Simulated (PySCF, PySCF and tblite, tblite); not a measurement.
# C₅H₇F₃: a path driven as ring inversion, and NMR exchange

How fast is ring inversion in C₅H₇F₃ (`F[C@H]1CCC(F)(F)C1`), and when do the exchanging lines merge?

Computed with tblite 0.8.0 (tight binding) and PySCF 2.14.0 (DFT, with response routines of our own); each step states its level. Atoms count from 0 throughout.

### Step 1. The starting structure

15 atoms, charge 0, multiplicity 1; geometry from: force field or distance geometry start.

Bonds of the start (Å): C1–C2 1.52, C1–C7 1.52, C1–H8 1.09, C2–C3 1.53, C2–H10 1.10, C2–H9 1.09, C3–C4 1.50, C3–H11 1.10, C3–H12 1.11, C4–C7 1.52, C4–F5 1.34, C4–F6 1.37, C7–H13 1.09, C7–H14 1.10, F0–C1 1.38.

### Step 2. GFN2-xTB relaxation, start minimum

What the job is given:

```
{"job": {"xc": "GFN2-xTB", "basis": "xTB", "kind": "relax"}, "charge": 0, "multiplicity": 1}
F      1.771600    -0.348400     1.264900
C      1.257500    -0.147400     0.002400
C      0.238600    -1.243200    -0.247700
C     -1.046800    -0.634300     0.312500
C     -0.937700     0.792500    -0.132500
F     -1.757400     1.612900     0.543600
F     -1.288600     0.876100    -1.451700
C      0.526800     1.184500     0.012700
H      2.106000    -0.185000    -0.687300
H      0.481000    -2.188000     0.235900
H      0.114100    -1.407500    -1.330300
H     -1.941900    -1.142000    -0.068100
H     -1.065100    -0.701300     1.425000
H      0.703500     1.731400     0.933500
H      0.834100     1.807800    -0.834800
```

On the command line:

```bash
> OMP_NUM_THREADS=1 python ens_run.py task.json out
```

One launch serves the whole session.

The log of the run:

```text
step      E/eV     max force
  0    -775.45147    1.393
  1    -775.49677    0.395
  2    -775.50831    0.300
  3    -775.51951    0.292
  4    -775.52588    0.219
  5    -775.53030    0.144
  6    -775.53249    0.104
  7    -775.53397    0.087
  8    -775.53492    0.075
  9    -775.53555    0.057
 10    -775.53606    0.050
 11    -775.53666    0.067
 12    -775.53734    0.063
 13    -775.53787    0.056
 14    -775.53816    0.046
 15    -775.53836    0.046
 16    -775.53863    0.053
 17    -775.53902    0.062
 18    -775.53946    0.057
 19    -775.53985    0.054
 20    -775.54019    0.058
 21    -775.54057    0.062
 22    -775.54103    0.059
 23    -775.54159    0.058
 24    -775.54219    0.064
 25    -775.54276    0.064
 26    -775.54320    0.048
 27    -775.54352    0.037
 28    -775.54375    0.035
 29    -775.54395    0.038
 30    -775.54411    0.030
 31    -775.54422    0.024
 32    -775.54432    0.026
 33    -775.54441    0.031
 34    -775.54453    0.034
 35    -775.54463    0.028
 36    -775.54472    0.024
 37    -775.54480    0.021
 38    -775.54486    0.018
 39    -775.54493    0.017
 40    -775.54497    0.019
 41    -775.54501    0.021
 42    -775.54507    0.022
 43    -775.54515    0.027
 44    -775.54529    0.033
 45    -775.54548    0.034
 46    -775.54568    0.037
 47    -775.54589    0.044
 48    -775.54611    0.044
 49    -775.54637    0.038
 50    -775.54675    0.054
 51    -775.54725    0.058
 52    -775.54766    0.052
 53    -775.54788    0.034
 54    -775.54799    0.027
 55    -775.54805    0.024
 56    -775.54811    0.018
 57    -775.54815    0.011
 58    -775.54817    0.010
 59    -775.54819    0.007
 60    -775.54820    0.006
 61    -775.54820    0.003
 62    -775.54820    0.003
```

Relaxing gained 0.097 eV and moved the atoms by 0.16 Å on average (rms).

### Step 3. Relaxed scan, ring torsion 2 driven

What the job is given:

```
{"job": {"xc": "GFN2-xTB", "basis": "xTB", "coordinate": [["t", [2, 3, 4, 7], 1.0]], "kind": "drive"}, "charge": 0, "multiplicity": 1}
F      1.703430    -0.304603     1.377983
C      1.281842    -0.164498     0.069974
C      0.256653    -1.253096    -0.249894
C     -1.060750    -0.673642     0.260123
C     -0.956239     0.808680    -0.089892
F     -1.672432     1.591060     0.759867
F     -1.500195     1.055004    -1.319808
C      0.535938     1.163968    -0.085383
H      2.189271    -0.226014    -0.538139
H      0.516423    -2.192103     0.234354
H      0.215854    -1.403997    -1.328360
H     -1.939830    -1.125274    -0.194761
H     -1.128837    -0.761119     1.344814
H      0.756684     1.826052     0.751566
H      0.797774     1.667571    -1.014356
```

The log of the run:

```text
point  coordinate     E/eV
  0    -14.400     -775.53479
  1     -0.300     -775.50639
  2     13.900     -775.47663
  3     28.300     -775.51539
```

The highest point is number 2, 1.3 kcal/mol above the first.

### Step 4. Nudged elastic band, leg 1

Changed since step 3:

```diff
@@ -1,2 +1,2 @@
-{"job": {"xc": "GFN2-xTB", "basis": "xTB", "coordinate": [["t", [2, 3, 4, 7], 1.0]], "kind": "drive"}, "charge": 0, "multiplicity": 1}
+{"job": {"xc": "GFN2-xTB", "basis": "xTB", "kind": "neb"}, "charge": 0, "multiplicity": 1}
 F      1.703430    -0.304603     1.377983
```

The log of the run:

```text
image   E - E0 / eV
  0       0.0000
  1       0.0147
  2       0.0582
  3       0.1018
  4       0.0724
  5       0.0389
  6       0.0252
```

The highest point is number 3, 2.3 kcal/mol above the first.

### Step 5. Saddle search, leg 1

What the job is given:

```
{"job": {"xc": "GFN2-xTB", "basis": "xTB", "kind": "saddle"}, "charge": 0, "multiplicity": 1}
F      1.654397     0.028948     1.428685
C      1.281899    -0.097752     0.107433
C      0.309154    -1.277281    -0.047802
C     -1.104901    -0.674857    -0.085160
C     -0.916214     0.820570     0.175323
F     -1.059838     1.117229     1.493358
F     -1.864095     1.572258    -0.450797
C      0.493643     1.137525    -0.315758
H      2.217875    -0.227527    -0.444331
H      0.433581    -1.955166     0.795140
H      0.529723    -1.822882    -0.963224
H     -1.563394    -0.786561    -1.067651
H     -1.769310    -1.107512     0.659930
H      0.890543     2.053630     0.116676
H      0.466938     1.219378    -1.401822
```

The log of the run:

```text
step      E/eV     max force
  0    -775.44643   0.0512
  1    -775.46065   0.0898
  2    -775.46557   0.1582
  3    -775.46425   0.0228
  4    -775.46642   0.0541
  5    -775.46538   0.0136
  6    -775.46657   0.0121
  7    -775.46791   0.0296
  8    -775.46713   0.0084
  9    -775.46784   0.0094
 10    -775.46820   0.0091
 11    -775.46826   0.0017
lowest wavenumbers (cm-1): -67.4 69.0 277.0 356.7 358.8 409.2
```

Point group C1; 1 imaginary mode, 67i cm⁻¹, carried by C2, F0, H9, H10. Steps downhill from it reached both ends.

### Step 6. Shieldings, start: PBE0/pcSseg-1

What the job is given:

```
{"job": {"kind": "nmr", "xc": "PBE0", "basis": "pcSseg-1", "pop": false}, "charge": 0, "multiplicity": 1}
F      1.703430    -0.304603     1.377983
C      1.281842    -0.164498     0.069974
C      0.256653    -1.253096    -0.249894
C     -1.060750    -0.673642     0.260123
C     -0.956239     0.808680    -0.089892
F     -1.672432     1.591060     0.759867
F     -1.500195     1.055004    -1.319808
C      0.535938     1.163968    -0.085383
H      2.189271    -0.226014    -0.538139
H      0.516423    -2.192103     0.234354
H      0.215854    -1.403997    -1.328360
H     -1.939830    -1.125274    -0.194761
H     -1.128837    -0.761119     1.344814
H      0.756684     1.826052     0.751566
H      0.797774     1.667571    -1.014356
```

The log of the run:

```text
coarse grid: 13032 points
cycle   1  E = -493.5434108031  dE =  1.096e+00  |g| = 8.236e-01  |ddm| = 3.321e+00
cycle   2  E = -493.4483087350  dE =  9.510e-02  |g| = 1.174e+00  |ddm| = 1.154e+00
cycle   3  E = -493.6565879084  dE = -2.083e-01  |g| = 8.446e-02  |ddm| = 6.973e-01
cycle   4  E = -493.6578377341  dE = -1.250e-03  |g| = 3.892e-02  |ddm| = 8.597e-02
cycle   5  E = -493.6581756401  dE = -3.379e-04  |g| = 4.342e-03  |ddm| = 3.159e-02
cycle   6  E = -493.6581789252  dE = -3.285e-06  |g| = 1.789e-03  |ddm| = 4.466e-03
final grid: 128456 points
cycle   7  E = -493.7258344921  dE = -5.103e-05  |g| = 9.154e-03  |ddm| = 3.042e-02
cycle   8  E = -493.7258180662  dE =  1.643e-05  |g| = 1.347e-02  |ddm| = 1.562e-02
cycle   9  E = -493.7258522506  dE = -3.418e-05  |g| = 9.015e-04  |ddm| = 8.821e-03
cycle  10  E = -493.7258523893  dE = -1.387e-07  |g| = 2.947e-04  |ddm| = 8.429e-04
cycle  11  E = -493.7258524042  dE = -1.495e-08  |g| = 4.558e-05  |ddm| = 2.237e-04
cycle  12  E = -493.7258524046  dE = -3.728e-10  |g| = 1.593e-05  |ddm| = 4.864e-05
converged SCF energy = -493.7258524046

GIAO shielding tensors (ppm)
atom      isotropic    diamagn.    paramagn.     s11        s22        s33       span
  0 F      369.155     474.118    -104.963    296.288    377.741    433.438    137.150
  1 C       90.519     243.217    -152.698     59.977     80.305    131.275     71.298
  2 C      151.341     248.590     -97.249    132.143    149.662    172.217     40.074
  3 C      148.392     249.302    -100.909    127.454    141.380    176.342     48.888
  4 C       47.887     242.499    -194.613     39.192     49.628     54.840     15.648
  5 F      283.958     471.977    -188.019    171.808    319.929    360.136    188.328
  6 F      277.997     474.152    -196.155    206.450    284.831    342.709    136.259
  7 C      137.072     250.106    -113.035    118.053    133.401    159.760     41.707
  8 H       26.415      29.251      -2.835     22.761     26.220     30.264      7.503
  9 H       29.499      29.324       0.175     25.666     26.942     35.887     10.221
 10 H       29.855      30.327      -0.472     25.761     28.006     35.797     10.035
 11 H       29.494      29.240       0.253     25.805     27.657     35.019      9.213
 12 H       29.205      30.025      -0.820     25.614     28.043     33.959      8.345
 13 H       28.986      29.117      -0.131     25.452     28.121     33.385      7.933
 14 H       29.093      29.443      -0.350     25.216     28.470     33.595      8.379
```

Wall time 20 s (1 thread of Intel Xeon at 2.80GHz, shared host); peak memory 0.78 GiB.

In short: HOMO -9.16 eV, LUMO 1.21 eV; dipole 2.05 D.

### Step 7. Shieldings, saddle of leg 1: PBE0/pcSseg-1

What the job is given:

```
{"job": {"kind": "nmr", "xc": "PBE0", "basis": "pcSseg-1", "pop": false}, "charge": 0, "multiplicity": 1}
F      1.858119    -0.032462     1.297439
C      1.295625    -0.111370     0.040249
C      0.302909    -1.285007    -0.006208
C     -1.107558    -0.685095    -0.084249
C     -0.940982     0.817884     0.140209
F     -1.206234     1.160585     1.429083
F     -1.837508     1.536761    -0.594993
C      0.496742     1.158900    -0.243221
H      2.141346    -0.236082    -0.643677
H      0.430464    -1.875714     0.900259
H      0.505288    -1.926751    -0.861378
H     -1.550186    -0.829139    -1.069713
H     -1.781632    -1.101219     0.662323
H      0.871395     2.001122     0.337086
H      0.522211     1.407586    -1.303208
```

The log of the run:

```text
coarse grid: 13032 points
cycle   1  E = -493.5383428146  dE =  1.091e+00  |g| = 8.255e-01  |ddm| = 3.325e+00
cycle   2  E = -493.4426427779  dE =  9.570e-02  |g| = 1.179e+00  |ddm| = 1.173e+00
cycle   3  E = -493.6522908914  dE = -2.096e-01  |g| = 8.519e-02  |ddm| = 6.996e-01
cycle   4  E = -493.6535609813  dE = -1.270e-03  |g| = 3.899e-02  |ddm| = 8.553e-02
cycle   5  E = -493.6539011955  dE = -3.402e-04  |g| = 4.241e-03  |ddm| = 3.193e-02
cycle   6  E = -493.6539044070  dE = -3.211e-06  |g| = 1.777e-03  |ddm| = 4.403e-03
final grid: 128456 points
cycle   7  E = -493.7222686175  dE = -5.370e-05  |g| = 8.765e-03  |ddm| = 3.019e-02
cycle   8  E = -493.7222539855  dE =  1.463e-05  |g| = 1.276e-02  |ddm| = 1.498e-02
cycle   9  E = -493.7222850708  dE = -3.109e-05  |g| = 8.997e-04  |ddm| = 8.376e-03
cycle  10  E = -493.7222852044  dE = -1.336e-07  |g| = 2.990e-04  |ddm| = 8.453e-04
cycle  11  E = -493.7222852199  dE = -1.546e-08  |g| = 4.306e-05  |ddm| = 2.178e-04
cycle  12  E = -493.7222852202  dE = -3.587e-10  |g| = 1.343e-05  |ddm| = 4.652e-05
converged SCF energy = -493.7222852202

GIAO shielding tensors (ppm)
atom      isotropic    diamagn.    paramagn.     s11        s22        s33       span
  0 F      352.727     473.297    -120.570    275.698    376.326    406.157    130.459
  1 C       90.840     242.290    -151.451     58.863     82.041    131.614     72.751
  2 C      152.522     247.957     -95.435    125.892    151.162    180.512     54.620
  3 C      148.092     249.464    -101.372    121.160    143.470    179.645     58.485
  4 C       47.815     241.737    -193.922     36.793     52.850     53.802     17.010
  5 F      278.119     473.884    -195.766    212.585    281.891    339.880    127.295
  6 F      282.703     472.167    -189.464    164.929    319.755    363.426    198.497
  7 C      137.918     250.170    -112.252    120.086    136.072    157.596     37.510
  8 H       26.377      29.148      -2.771     22.921     26.113     30.098      7.177
  9 H       29.279      29.247       0.032     25.277     27.716     34.844      9.568
 10 H       29.340      29.498      -0.158     24.801     27.801     35.417     10.616
 11 H       29.548      29.972      -0.425     24.956     28.771     34.916      9.961
 12 H       29.067      29.140      -0.073     25.350     27.710     34.142      8.792
 13 H       28.995      29.027      -0.031     25.928     27.531     33.527      7.599
 14 H       29.452      30.193      -0.740     25.565     28.586     34.207      8.642
```

It took 19 s on 1 thread of Intel Xeon at 2.80GHz, shared host; peak memory 0.8 GiB.

Key values: HOMO -9.09 eV, LUMO 0.91 eV; dipole 2.92 D.

### Step 8. Shieldings, end: PBE0/pcSseg-1

What the job is given:

```
{"job": {"kind": "nmr", "xc": "PBE0", "basis": "pcSseg-1", "pop": false}, "charge": 0, "multiplicity": 1}
F      2.463604    -0.172080     0.378158
C      1.250183    -0.129386    -0.264218
C      0.318618    -1.236864     0.231511
C     -1.072944    -0.723618    -0.128052
C     -0.978887     0.801243     0.003430
F     -1.637460     1.247644     1.109574
F     -1.607325     1.421385    -1.036169
C      0.505458     1.168875     0.056982
H      1.467692    -0.224344    -1.334304
H      0.431754    -1.321314     1.313412
H      0.540786    -2.201655    -0.218928
H     -1.323293    -0.958829    -1.163084
H     -1.854151    -1.117809     0.519294
H      0.758413     1.487144     1.069407
H      0.732788     1.979061    -0.633237
```

The log of the run:

```text
coarse grid: 13032 points
cycle   1  E = -493.5399350136  dE =  1.101e+00  |g| = 8.244e-01  |ddm| = 3.329e+00
cycle   2  E = -493.4410515007  dE =  9.888e-02  |g| = 1.184e+00  |ddm| = 1.226e+00
cycle   3  E = -493.6533620929  dE = -2.123e-01  |g| = 8.782e-02  |ddm| = 7.437e-01
cycle   4  E = -493.6547405246  dE = -1.378e-03  |g| = 3.942e-02  |ddm| = 8.796e-02
cycle   5  E = -493.6550868108  dE = -3.463e-04  |g| = 4.791e-03  |ddm| = 3.241e-02
cycle   6  E = -493.6550906416  dE = -3.831e-06  |g| = 2.230e-03  |ddm| = 4.886e-03
final grid: 128456 points
cycle   7  E = -493.7236017990  dE = -5.306e-05  |g| = 9.135e-03  |ddm| = 3.150e-02
cycle   8  E = -493.7235847651  dE =  1.703e-05  |g| = 1.361e-02  |ddm| = 1.601e-02
cycle   9  E = -493.7236190101  dE = -3.424e-05  |g| = 8.600e-04  |ddm| = 9.168e-03
cycle  10  E = -493.7236191382  dE = -1.281e-07  |g| = 2.868e-04  |ddm| = 8.664e-04
cycle  11  E = -493.7236191530  dE = -1.488e-08  |g| = 4.379e-05  |ddm| = 2.181e-04
cycle  12  E = -493.7236191534  dE = -3.716e-10  |g| = 1.551e-05  |ddm| = 4.679e-05
converged SCF energy = -493.7236191534

GIAO shielding tensors (ppm)
atom      isotropic    diamagn.    paramagn.     s11        s22        s33       span
  0 F      380.332     470.219     -89.887    365.930    383.274    391.790     25.860
  1 C       91.911     243.469    -151.558     48.138     80.663    146.932     98.795
  2 C      152.004     248.604     -96.600    125.764    155.540    174.707     48.943
  3 C      147.818     250.274    -102.455    124.884    137.638    180.934     56.050
  4 C       51.525     243.042    -191.517     45.485     53.666     55.424      9.939
  5 F      271.078     473.208    -202.130    180.831    299.698    332.706    151.875
  6 F      268.764     473.051    -204.287    175.781    304.622    325.888    150.107
  7 C      138.389     250.434    -112.045    115.231    134.135    165.802     50.571
  8 H       26.393      29.733      -3.339     23.609     26.915     28.656      5.048
  9 H       29.644      30.249      -0.605     26.355     28.122     34.455      8.100
 10 H       29.473      29.454       0.018     25.561     27.055     35.802     10.241
 11 H       29.622      30.212      -0.590     25.417     28.821     34.628      9.211
 12 H       29.240      29.285      -0.045     25.630     27.704     34.386      8.756
 13 H       29.181      29.778      -0.598     25.776     28.781     32.985      7.209
 14 H       28.861      29.220      -0.359     25.434     28.023     33.125      7.691
```

Run time: 19 s. Hardware: 1 thread of Intel Xeon at 2.80GHz, shared host; peak memory 0.8 GiB.

In short: HOMO -9.19 eV, LUMO 1.10 eV; dipole 1.71 D.

### Step 9. Barriers, rates and exchange

What the job is given:

```
{"job": {"smiles": "FC1CCC(F)(F)C1", "charge": 0, "mult": 1, "motion": "ring", "what": "5-membered ring", "atoms": [1, 2, 3, 4, 7], "ring": [1, 2, 3, 4, 7], "study": "path", "level": {"kind": "nmr", "xc": "PBE0", "basis": "pcSseg-1"}, "fields": [270, 300, 500], "first": 2, "seed": 736, "kind": "path"}, "charge": 0, "multiplicity": 1}
F      1.703430    -0.304603     1.377983
C      1.281842    -0.164498     0.069974
C      0.256653    -1.253096    -0.249894
C     -1.060750    -0.673642     0.260123
C     -0.956239     0.808680    -0.089892
F     -1.672432     1.591060     0.759867
F     -1.500195     1.055004    -1.319808
C      0.535938     1.163968    -0.085383
H      2.189271    -0.226014    -0.538139
H      0.516423    -2.192103     0.234354
H      0.215854    -1.403997    -1.328360
H     -1.939830    -1.125274    -0.194761
H     -1.128837    -0.761119     1.344814
H      0.756684     1.826052     0.751566
H      0.797774     1.667571    -1.014356
```

The log of the run:

```text
stationary points (kcal/mol above the start)
  n  kind          group   xTB      DFT    lowest mode
  0  minimum      C1       0.00     0.00      45.5
  1  saddle       C1       1.84     2.28     -67.4
  2  minimum      C1       0.58     1.44      36.2

GFN2-xTB energies: T/K, barrier G, reaction G (kcal/mol), k forward, k back (1/s)
 150.00     1.93     0.59   4.82e+09   3.44e+10
 200.00     2.03     0.57   2.55e+10   1.07e+11
 250.00     2.14     0.55   7.01e+10   2.14e+11
 298.15     2.26     0.54   1.36e+11   3.37e+11
 350.00     2.41     0.52   2.27e+11   4.79e+11
 400.00     2.57     0.50    3.3e+11    6.2e+11
 500.00     2.91     0.46    5.6e+11   8.93e+11

PBE0/pcSseg-1 + D3(BJ) energies: T/K, barrier G, reaction G (kcal/mol), k forward, k back (1/s)
 150.00     2.37     1.44    1.1e+09    1.4e+11
 200.00     2.47     1.43   8.43e+09   3.06e+11
 250.00     2.58     1.41    2.9e+10   4.96e+11
 298.15     2.70     1.39   6.48e+10   6.81e+11
 350.00     2.85     1.38   1.21e+11   8.73e+11
 400.00     3.01     1.36    1.9e+11   1.05e+12
 500.00     3.34     1.32    3.6e+11   1.36e+12
```

Barriers by level (kcal/mol; entropies in cal/(mol K)). Zero-point and thermal terms come from xTB in every row. ΔG‡ leaves symmetry out; the rate counts one path; effective ΔG‡, where given, is the barrier that would give that rate by Eyring's equation alone:

```tsv
level	ΔE‡	with zero-point	ΔH‡	ΔS‡	ΔG‡ (298 K)	ΔE of reaction	k at 298 K (1/s)	effective ΔG‡
GFN2-xTB	1.84	1.79	1.34	-3.1	2.26	0.58	1.4e+11	2.26
PBE0/pcSseg-1 + D3(BJ)	2.28	2.23	1.78	-3.1	2.70	1.44	6.5e+10	2.70
```

Sites that the driver pairs across this motion, and where their lines would merge (no couplings; faster rotations or exchange between molecules can average them sooner):

```tsv
nucleus	sites: shielding (ppm)	proton frequency (MHz)	spread (Hz)	coalescence (K)	lines at 298 K
19F	F5: 284.0; F5 (end): 271.1	500	6062	below 40	–
19F	F0: 369.2; F0 (end): 380.3	500	5260	below 40	–
19F	F6: 278.0; F6 (end): 268.8	500	4345	below 40	–
13C	C4: 47.9; C4 (end): 51.5	500	458	below 40	–
1H	H10: 29.86; H10 (end): 29.47	500	191	below 40	–
13C	C1: 90.5; C1 (end): 91.9	500	175	below 40	–
13C	C7: 137.1; C7 (end): 138.4	500	166	below 40	–
1H	H14: 29.09; H14 (end): 28.86	500	116	below 40	–
```

Rows that set an atom against itself at the end compare its shielding in the two forms.

### Step 10. Outcome

```
                        quantity                             value
barrier (PBE0/pcSseg-1 + D3(BJ))  ΔE‡ 2.3, ΔG‡(298 K) 2.7 kcal/mol
              barrier (GFN2-xTB)                  ΔE‡ 1.8 kcal/mol
                   rate at 298 K                       6.5e+10 s⁻¹
                 end of the path       1.4 kcal/mol from the start
```

In words: The barrier is 2.3 kcal/mol at the DFT level (xTB: 1.8); with thermal terms and the count of paths the DFT value gives a rate of 6.5e+10 s⁻¹ at 298 K. An error of 1.4 kcal/mol changes that rate tenfold.
